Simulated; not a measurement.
# MnIn: the cost of one run

Computed with an electronic-structure code (DFT PBE, scalar-relativistic, plane waves, PAW, unless a step's input says otherwise).

1 further run of the same task is left out (set aside as unsound or not needed).

### Step 1. Starting point

The structure is hexagonal, space group P-6m2 (No. 187). Conventional cell: a = 3.309 Å, b = 3.309 Å, c = 5.429 Å, α = 90.00°, β = 90.00°, γ = 120.00°. Cd (site symmetry -6m2) is surrounded by 6 Cd at 3.31 Å and 6 In at 3.32 Å. In (site symmetry -6m2) is surrounded by 6 In at 3.31 Å and 6 Cd at 3.32 Å.

As a file:

```xyz
2
Lattice="3.3090 0.0000 0.0000 -1.6545 2.8656 0.0000 0.0000 0.0000 5.4286" Properties=species:S:1:pos:R:3 pbc="T T T"
Cd    0.0000    0.0000    2.7143
In    1.6545    0.9552    0.0000
```

It goes back to an entry of the Materials Project, which need not be the stable form.

It is the result of an earlier relaxation at this level (volume 25.74 Å³/atom; gap on the mesh: none (metal)).

### Step 2. Cd → Mn: the starting cell

The start of MnIn: fractional positions of relaxed CdIn, cell scaled by 0.988, a guess from tabulated radii. Atoms that may carry a moment start with parallel spins.

### Step 3. Quick check of gap, pressure and forces (MnIn)

File input.yaml:

```yaml
crystal:
  lattice:
    - [3.269516002, 0.0, 0.0]
    - [-1.634758001, 2.8314839158, 0.0]
    - [0.0, 0.0, 5.3638507954]
  atoms:
    - { symbol: Mn, position: [0.0, 0.0, 0.5], spin: 4.0 }
    - { symbol: In, position: [0.6666666667, 0.3333333333, 0.0] }
basis:
  ecutwfc: 420
kpoints:
  mp_grid: { grid: [6, 6, 4] }
hamiltonian:
  xc: pbe
scf:
  occupations: { method: gaussian, width: 0.1 }
  lower_state_search: "off"
output:
  forces: true
  stress: true
  eigenvalues: true
  populations: true
magnetization:
  spin_polarized: true
```

Q: Estimate wall time and peak memory on 1 thread of an Arm CPU, shared host.

About 5.9 s, with a peak of 0.31 GiB.
